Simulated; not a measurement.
**Si, 8 atoms: a single-point run on a GPU**

Aim: the ground state of Si in a cell of 8 atoms at the typed geometry, and what it costs in time.

Method: run time, single point, PBE, PAW, in the program early development.

**1. The system as given**

The structure is triclinic, space group P1 (No. 1). Conventional cell: a = 5.431 Å, b = 5.431 Å, c = 5.431 Å, α = 90.00°, β = 90.00°, γ = 90.00°. Around Si (site symmetry 1) lie 4 Si at 2.35 to 2.38 Å. Si (site symmetry 1) has 4 Si at 2.29 to 2.38 Å as nearest neighbours. Around Si (site symmetry 1) lie 4 Si at 2.28 to 2.43 Å. Si (site symmetry 1) has 4 Si at 2.32 to 2.38 Å as nearest neighbours. Around Si (site symmetry 1) lie 4 Si at 2.29 to 2.43 Å. Around Si (site symmetry 1) lie 4 Si at 2.28 to 2.38 Å. Around Si (site symmetry 1) lie 4 Si at 2.35 to 2.40 Å.

Cell or atoms stand a little off a more symmetric structure (Fd-3m at a tolerance of 0.3 Å), so results at this geometry aren't those of that ideal crystal.

Coordinates:

```
Si
1.0
     5.43100    0.00000    0.00000
     0.00000    5.43100    0.00000
     0.00000    0.00000    5.43100
Si
8
Direct
  0.00981 0.00015 0.00009
  0.99981 0.49002 0.49989
  0.50015 0.00014 0.51492
  0.50004 0.50000 0.99991
  0.24997 0.25996 0.24999
  0.25018 0.75009 0.73982
  0.75994 0.25019 0.75010
  0.75004 0.75006 0.25007
```

**2. The run**

Contents of input.yaml:

```yaml
crystal:
  lattice:
    - [5.431, 0.0, 0.0]
    - [0.0, 5.431, 0.0]
    - [0.0, 0.0, 5.431]
  atoms:
    - { symbol: Si, position: [0.009812, 0.000147, 8.9e-05] }
    - { symbol: Si, position: [-0.000193, 0.49002, 0.499895] }
    - { symbol: Si, position: [0.500153, 0.000141, 0.514921] }
    - { symbol: Si, position: [0.500039, 0.499998, -8.7e-05] }
    - { symbol: Si, position: [0.249973, 0.259958, 0.249987] }
    - { symbol: Si, position: [0.250181, 0.750092, 0.739815] }
    - { symbol: Si, position: [0.759941, 0.250187, 0.750104] }
    - { symbol: Si, position: [0.750043, 0.750059, 0.250074] }
basis:
  precision: f64
  xc_grid: 1
kpoints:
  mp_grid: { grid: [1, 1, 1] }
hamiltonian:
  xc: pbe
  dispersion: none
  pseudopotentials: { kind: paw }
scf:
  n_bands: 20
  max_iter: 60
  eigensolver:
    mixed_precision: false
    kind:
      support_functions: { accuracy: low, density_matrix: { truncated: {} } }
  occupations: { method: fixed }
  convergence: { dr2_threshold: "1.000e-11 eV" }
output:
  forces: true
```

Started as:

```console
dft run input --backend cuda --devices 0, --threads 11 --events-out ev
```

The file ev holds the program's event stream: a line an event, wall_s in seconds from launch. Shown abridged and rounded, without the events on hardware, phases and memory, routine notices, empty fields, tables of k points and occupations, and bookkeeping fields. Long arrays show their count and first entries.

ev:

```text
{"event":"deck_notice","wall_s":0.001,"data":{"kind":"symmetry_auto_disabled","severity":"warning","detail":"scf.eigensolver.kind.support_functions: disabling space-group detection — the functions' gradient is summed over unrotated k-points, so no spatial operation reduces the k-mesh or symmetrises the density; time reversal is kept, so that k and −k are solved as one point where they differ and the mesh holds both, and exact exchange and, on two spinor components, a DFT+U term hold to it where the run has them: on two comp [...]"}}
[... left out: 1 deck_notice ...]
{"event":"step_started","wall_s":0.001,"data":{"kind":"scf"}}
{"event":"scf_started","wall_s":0.325,"data":{"index":0,"role":"production"}}
{"event":"setup","wall_s":0.350,"data":{"n_atoms":8,"n_el":32.0,"n_k":1,"n_k_mesh":1,"folded_by_time_reversal":false,"n_antiunitary_ops":0,"initial_density":"atomic_superposition","n_pw_gamma":3119,"k_batch":1,"species":[{"symbol":"Si","nonlocal_form":{"tabulated_projectors":{"radial_projectors":[{"l":0,"count":2},{"l":1,"count":2},{"l":2,"count":1}]}}}],"paw_one_centre_angular_grids":[{"symbol":"Si","lebedev_points":110}],"projector_cells":{"n_cells":1,"n_pools":1,"resident_cells":1,"residency":"resident"},"max_iter":60,"dr2_threshold_ev":1e-11,"energy_gate_ev":0.00048,"density_gate_e_per_ang3":0.0001,"memory":{"phase":"scf loop","residency_gib":1.205335,"carriers":[{"label":"plane-wave basis","size_gib":0.002839,"class":"derived"},{"label":"ion tables","size_gib":0.009574,"class":"derived"},{"label":"hartree kernel","size_gib":0.0004768,"class":" [...]
{"event":"scf_iter","wall_s":0.451,"data":{"iter":1,"output_side_evaluated":false,"harris_foulkes_ev":-5075.601807,"e_count_term_ev":0.0,"delta":0.05426,"dr2_ev":4.371083,"dr2_onsite_ev":0.121114,"dr2_onsite_gated":true,"dr2_pauli_tau_gated":false,"ethr_ev":0.1,"mixer_reset":false,"diag":{"n_sweeps_mean":0.0,"n_hpsi":0,"n_hpsi_hi":0,"max_res_ev":0.0,"ethr_eff_ev":0.0,"notcnv":0,"deferred":0,"dependent":0,"truncated":0,"double_width_solves":0,"n_k_pools":1,"n_density_pools":1,"spin_down_copied":false,"spin_state_trial":false,"n_support_function_resets":0,"support_functions_may_miss_state":false}}}
{"event":"scf_iter","wall_s":0.589,"data":{"iter":2,"output_side_evaluated":false,"harris_foulkes_ev":-5076.434566,"e_count_term_ev":0.0,"abs_delta_harris_foulkes_plus_count_term_ev":0.832759,"delta":0.02901,"dr2_ev":1.676602,"dr2_onsite_ev":0.01148,"dr2_onsite_gated":true,"dr2_pauli_tau_gated":false,"band_drift_ev":0.343773,"ethr_ev":0.01366,"mixer_reset":false,"diag":{"n_sweeps_mean":0.0,"n_hpsi":0,"n_hpsi_hi":0,"max_res_ev":0.0,"ethr_eff_ev":0.0,"notcnv":0,"deferred":0,"dependent":0,"truncated":0,"double_width_solves":0,"n_k_pools":1,"n_density_pools":1,"spin_down_copied":false,"support_steps":{"n_steps":3,"shortest_length":0.409808,"longest_length":1.057848,"is_cut":false,"foretold_gain_ev":2.447934,"band_energy_fall_ev":1.752103,"band_residual_ev":0.01,"are_bands_solved":false,"first_gain_ev":2.320804,"worst_tile_gain_ev":0.08145,"damping":0.0 [...]
{"event":"scf_iter","wall_s":0.682,"data":{"iter":3,"output_side_evaluated":false,"harris_foulkes_ev":-5076.120486,"e_count_term_ev":0.0,"abs_delta_harris_foulkes_plus_count_term_ev":0.31408,"delta":0.01161,"dr2_ev":0.373117,"dr2_onsite_ev":0.000179,"dr2_onsite_gated":true,"dr2_pauli_tau_gated":false,"band_drift_ev":2.919082,"ethr_ev":0.005239,"mixer_reset":false,"diag":{"n_sweeps_mean":0.0,"n_hpsi":0,"n_hpsi_hi":0,"max_res_ev":0.0,"ethr_eff_ev":0.0,"notcnv":0,"deferred":0,"dependent":0,"truncated":0,"double_width_solves":0,"n_k_pools":1,"n_density_pools":1,"spin_down_copied":false,"support_steps":{"n_steps":2,"shortest_length":0.582179,"longest_length":0.839681,"is_cut":false,"foretold_gain_ev":0.107643,"band_energy_fall_ev":0.05822,"band_residual_ev":0.01,"are_bands_solved":false,"first_gain_ev":0.08094,"worst_tile_gain_ev":0.002786,"damping":0.0 [...]
{"event":"scf_iter","wall_s":0.764,"data":{"iter":4,"output_side_evaluated":false,"harris_foulkes_ev":-5076.116429,"e_count_term_ev":0.0,"abs_delta_harris_foulkes_plus_count_term_ev":0.004057,"delta":0.002607,"dr2_ev":0.01563,"dr2_onsite_ev":3.242e-05,"dr2_onsite_gated":true,"dr2_pauli_tau_gated":false,"band_drift_ev":0.2486,"ethr_ev":0.001166,"mixer_reset":false,"diag":{"n_sweeps_mean":0.0,"n_hpsi":0,"n_hpsi_hi":0,"max_res_ev":0.0,"ethr_eff_ev":0.0,"notcnv":0,"deferred":0,"dependent":0,"truncated":0,"double_width_solves":0,"n_k_pools":1,"n_density_pools":1,"spin_down_copied":false,"support_steps":{"n_steps":2,"shortest_length":0.630957,"longest_length":0.752632,"is_cut":false,"foretold_gain_ev":0.03069,"band_energy_fall_ev":0.02964,"band_residual_ev":0.01,"are_bands_solved":false,"first_gain_ev":0.02897,"worst_tile_gain_ev":0.000928,"chebyshev_bou [...]
{"event":"scf_iter","wall_s":0.871,"data":{"iter":5,"output_side_evaluated":false,"harris_foulkes_ev":-5076.148589,"e_count_term_ev":0.0,"abs_delta_harris_foulkes_plus_count_term_ev":0.03216,"delta":0.000946,"dr2_ev":0.001023,"dr2_onsite_ev":1.905e-06,"dr2_onsite_gated":true,"dr2_pauli_tau_gated":false,"band_drift_ev":0.0495,"ethr_ev":4.885e-05,"mixer_reset":false,"diag":{"n_sweeps_mean":0.0,"n_hpsi":0,"n_hpsi_hi":0,"max_res_ev":0.0,"ethr_eff_ev":0.0,"notcnv":0,"deferred":0,"dependent":0,"truncated":0,"double_width_solves":0,"n_k_pools":1,"n_density_pools":1,"spin_down_copied":false,"support_steps":{"n_steps":2,"shortest_length":0.405609,"longest_length":1.204254,"is_cut":false,"foretold_gain_ev":0.01473,"band_energy_fall_ev":0.01255,"band_residual_ev":0.01,"are_bands_solved":false,"first_gain_ev":0.01215,"worst_tile_gain_ev":0.0002689,"chebyshev_b [...]
{"event":"scf_iter","wall_s":1.006,"data":{"iter":6,"output_side_evaluated":false,"harris_foulkes_ev":-5076.156325,"e_count_term_ev":0.0,"abs_delta_harris_foulkes_plus_count_term_ev":0.007736,"delta":0.00119,"dr2_ev":0.002689,"dr2_onsite_ev":4.768e-06,"dr2_onsite_gated":true,"dr2_pauli_tau_gated":false,"band_drift_ev":0.189264,"ethr_ev":3.197e-06,"mixer_reset":false,"diag":{"n_sweeps_mean":0.0,"n_hpsi":0,"n_hpsi_hi":0,"max_res_ev":0.0,"ethr_eff_ev":0.0,"notcnv":0,"deferred":0,"dependent":0,"truncated":0,"double_width_solves":0,"n_k_pools":1,"n_density_pools":1,"spin_down_copied":false,"support_steps":{"n_steps":4,"shortest_length":0.350541,"longest_length":1.754684,"is_cut":false,"band_energy_fall_ev":0.007148,"band_residual_ev":7.415e-05,"are_bands_solved":true,"first_gain_ev":0.003904,"worst_tile_gain_ev":9.879e-05,"chebyshev_bound":4.21516,"damp [...]
{"event":"scf_iter","wall_s":1.100,"data":{"iter":7,"output_side_evaluated":false,"harris_foulkes_ev":-5076.155862,"e_count_term_ev":0.0,"abs_delta_harris_foulkes_plus_count_term_ev":0.0004625,"delta":0.0004337,"dr2_ev":0.0002939,"dr2_onsite_ev":2.143e-07,"dr2_onsite_gated":true,"dr2_pauli_tau_gated":false,"band_drift_ev":0.03236,"ethr_ev":3.197e-06,"mixer_reset":false,"diag":{"n_sweeps_mean":0.0,"n_hpsi":0,"n_hpsi_hi":0,"max_res_ev":0.0,"ethr_eff_ev":0.0,"notcnv":0,"deferred":0,"dependent":0,"truncated":0,"double_width_solves":0,"n_k_pools":1,"n_density_pools":1,"spin_down_copied":false,"support_steps":{"n_steps":2,"shortest_length":0.6476,"longest_length":0.914147,"is_cut":false,"foretold_gain_ev":0.0005663,"band_energy_fall_ev":0.0005779,"band_residual_ev":6.966e-05,"are_bands_solved":true,"first_gain_ev":0.0005667,"worst_tile_gain_ev":2.562e-05 [...]
{"event":"scf_iter","wall_s":1.181,"data":{"iter":8,"output_side_evaluated":false,"harris_foulkes_ev":-5076.156396,"e_count_term_ev":0.0,"abs_delta_harris_foulkes_plus_count_term_ev":0.0005337,"delta":9.488e-05,"dr2_ev":1.749e-05,"dr2_onsite_ev":8.265e-08,"dr2_onsite_gated":true,"dr2_pauli_tau_gated":false,"band_drift_ev":0.02264,"ethr_ev":9.185e-07,"mixer_reset":false,"diag":{"n_sweeps_mean":0.0,"n_hpsi":0,"n_hpsi_hi":0,"max_res_ev":0.0,"ethr_eff_ev":0.0,"notcnv":0,"deferred":0,"dependent":0,"truncated":0,"double_width_solves":0,"n_k_pools":1,"n_density_pools":1,"spin_down_copied":false,"support_steps":{"n_steps":2,"shortest_length":0.573535,"longest_length":1.111617,"is_cut":false,"foretold_gain_ev":0.0002961,"band_energy_fall_ev":0.0003072,"band_residual_ev":7.227e-05,"are_bands_solved":true,"first_gain_ev":0.0002399,"worst_tile_gain_ev":1.369e- [...]
[... left out: 25 scf_iter ...]
{"event":"scf_iter","wall_s":3.201,"data":{"iter":34,"output_side_evaluated":false,"harris_foulkes_ev":-5076.156962,"e_count_term_ev":0.0,"abs_delta_harris_foulkes_plus_count_term_ev":3.135e-07,"delta":4.978e-07,"dr2_ev":1.183e-09,"dr2_onsite_ev":4.046e-13,"dr2_onsite_gated":true,"dr2_pauli_tau_gated":false,"band_drift_ev":4.428e-06,"ethr_ev":6.614e-12,"mixer_reset":false,"diag":{"n_sweeps_mean":0.0,"n_hpsi":0,"n_hpsi_hi":0,"max_res_ev":0.0,"ethr_eff_ev":0.0,"notcnv":0,"deferred":0,"dependent":0,"truncated":0,"double_width_solves":0,"n_k_pools":1,"n_density_pools":1,"spin_down_copied":false,"spin_state_trial":false,"n_support_function_resets":0,"support_functions_may_miss_state":false},"gram":{"cond_inv":5.157e-06,"n_retained":7,"gain":0.221952},"realised_step":{"norm":0.07106,"residual_ratio":0.747308},"period2_ratio":1.020234}}
{"event":"scf_iter","wall_s":3.246,"data":{"iter":35,"output_side_evaluated":false,"harris_foulkes_ev":-5076.156963,"e_count_term_ev":0.0,"abs_delta_harris_foulkes_plus_count_term_ev":6.81e-07,"delta":1.545e-07,"dr2_ev":1.106e-10,"dr2_onsite_ev":1.228e-13,"dr2_onsite_gated":true,"dr2_pauli_tau_gated":false,"band_drift_ev":1.268e-05,"ethr_ev":3.696e-12,"mixer_reset":false,"diag":{"n_sweeps_mean":0.0,"n_hpsi":0,"n_hpsi_hi":0,"max_res_ev":0.0,"ethr_eff_ev":0.0,"notcnv":0,"deferred":0,"dependent":0,"truncated":0,"double_width_solves":0,"n_k_pools":1,"n_density_pools":1,"spin_down_copied":false,"spin_state_trial":false,"n_support_function_resets":0,"support_functions_may_miss_state":false},"gram":{"cond_inv":1.01e-05,"n_retained":7,"gain":0.560704},"realised_step":{"norm":0.107469,"residual_ratio":0.306117},"period2_ratio":1.565607}}
{"event":"scf_iter","wall_s":3.292,"data":{"iter":36,"output_side_evaluated":false,"harris_foulkes_ev":-5076.156963,"e_count_term_ev":0.0,"abs_delta_harris_foulkes_plus_count_term_ev":2.085e-08,"delta":7e-08,"dr2_ev":2.014e-11,"dr2_onsite_ev":0.0,"dr2_onsite_gated":true,"dr2_pauli_tau_gated":false,"band_drift_ev":5.255e-06,"ethr_ev":1e-12,"mixer_reset":false,"diag":{"n_sweeps_mean":0.0,"n_hpsi":0,"n_hpsi_hi":0,"max_res_ev":0.0,"ethr_eff_ev":0.0,"notcnv":0,"deferred":0,"dependent":0,"truncated":0,"double_width_solves":0,"n_k_pools":1,"n_density_pools":1,"spin_down_copied":false,"spin_state_trial":false,"n_support_function_resets":0,"support_functions_may_miss_state":false},"gram":{"cond_inv":1.357e-05,"n_retained":7,"gain":0.445481},"realised_step":{"norm":0.03176,"residual_ratio":0.426358},"period2_ratio":1.320398}}
{"event":"scf_iter","wall_s":3.560,"data":{"iter":37,"free_energy_ev":-5076.156963,"output_side_evaluated":true,"harris_foulkes_ev":-5076.156963,"e_count_term_ev":0.0,"abs_delta_harris_foulkes_plus_count_term_ev":8.27e-08,"delta":3.631e-08,"dr2_ev":5.387e-12,"dr2_onsite_ev":0.0,"dr2_onsite_gated":true,"dr2_pauli_tau_gated":false,"band_drift_ev":3.131e-06,"ethr_ev":1e-12,"mixer_reset":false,"diag":{"n_sweeps_mean":0.0,"n_hpsi":0,"n_hpsi_hi":0,"max_res_ev":0.0,"ethr_eff_ev":0.0,"notcnv":0,"deferred":0,"dependent":0,"truncated":0,"double_width_solves":0,"n_k_pools":1,"n_density_pools":1,"spin_down_copied":false,"spin_state_trial":false,"n_support_function_resets":0,"support_functions_may_miss_state":false}}}
{"event":"notice","wall_s":3.560,"data":{"kind":"support_levels_unresolved","severity":"warning","detail":"the levels near the Fermi level reached a residual of 1.1e-6 eV, short of the 2.5e-7 eV that the thresholds ask, on a truncated density matrix in 16-bit numbers: the density is only as exact as these levels; a run on CPUs solves them as asked"}}
[... left out: 1 notice ...]
{"event":"scf_done","wall_s":3.560,"data":{"n_iterations":37,"n_hpsi":0,"n_hpsi_bands":0,"free_energy_ev":-5076.156963,"lagrangian_ev":-5076.156963,"components":{"e_band":55.476002,"e_kinetic":346.931088,"e_local":-211.352073,"e_nonlocal":181.741814,"e_softening":-0.0006319,"e_grid_correction":-0.0002701,"e_hartree":69.198251,"e_xc":-452.81883,"e_vxc":-383.914584,"e_exx":0.0,"e_hubbard":0.0,"e_vhub":0.0,"e_paw":-4096.150105,"e_vpaw":-16.327015,"e_augmentation_tail":0.0002651,"e_vtau":0.0,"e_constraint_dc":0.0,"e_ewald":-913.707378,"e_disp":0.0,"e_smearing":0.0,"e_veff_alias":5.659e-06,"e_support_correction":-3.282e-07,"e_support_correction_error":4.054e-05,"e_penalty":0.0},"n_electrons":32.0,"fermi_energy_ev":6.714419,"magnetization_mub":0.0,"absolute_magnetization_mub":0.0,"missing_band_search":"not_applicable","greatest_one_centre_occupation":{"e [...]
{"event":"finished","wall_s":3.562,"data":{"n_pw":3119,"n_kpoints":1,"n_symmetry_ops":1,"n_electrons":32.0,"fermi_energy_ev":6.714419,"magnetization_mub":0.0,"absolute_magnetization_mub":0.0,"missing_band_search":"not_applicable","greatest_one_centre_occupation":{"electrons":0.578839,"limit":2.0,"site":1,"element":"Si","l":0},"n_iterations":37,"n_hpsi":0,"n_hpsi_bands":0,"eigensolver":"support_functions","preconditioner":"Resta","mixing_algorithm":"Anderson","scf_correction_max_component_ev_ang":1.909e-05,"dielectric_reading":{"why":"another_mixer"},"following":{"outcome":"not_followed","why":"close_not_read"},"reached_outside_group":false,"stability_unexamined":"another_mixer","closed_by":"deck_thresholds","converged":true,"ns_held":false,"published_state_doubts":["missed_states_partly_searched","support_levels_unresolved"],"final_delta":3.631e-08 [...]
{"event":"device_alloc_peak","wall_s":3.572,"data":{"alloc_peak_gib":[0.238506]}}
{"event":"step_finished","wall_s":3.572,"data":{"kind":"scf"}}
```

Run time: 4.4 s. Hardware: 1 × NVIDIA GB300 Max-Q with 11 threads of Arm Neoverse V2 (Grace), shared host; peak host memory 1.2 GiB. GPU memory at its peak: 0.24 GiB.

**3. What the events give**

Residual in the first SCF:

(pass, log10 dr2): (1, 0.6), (4, -1.8), (7, -3.5), (9, -5.0), (12, -4.8), (15, -6.1), (18, -5.3), (20, -5.2), (23, -5.9), (26, -7.1), (29, -6.7), (31, -7.5), (34, -8.9), (37, -11.3)

Time by stage:

```
       stage  seconds  share (%)
    start-up     0.33          9
   first SCF      3.2         91
all after it    0.012          0
```

**4. Outcome**

| quantity | value |
| --- | --- |
| time per pass of the first SCF | 0.087 s |
| free energy | -5076.1570 eV (-634.5196 eV/atom) |
| electrons solved for | 32 |
| SCF passes in all | 37 |
| largest force | 1.200 eV/Å |
| wall time | 4.4 s (1 × NVIDIA GB300 Max-Q with 11 threads of Arm Neoverse V2 (Grace), shared host) |

In words: Of the time up to the last event, 91 % went to the first SCF. Force components up to 0.94 eV/Å show that the atoms are not at rest in this geometry. The k sampling stands for a supercell only 5 Å thick at its thinnest, so the values belong to these settings.
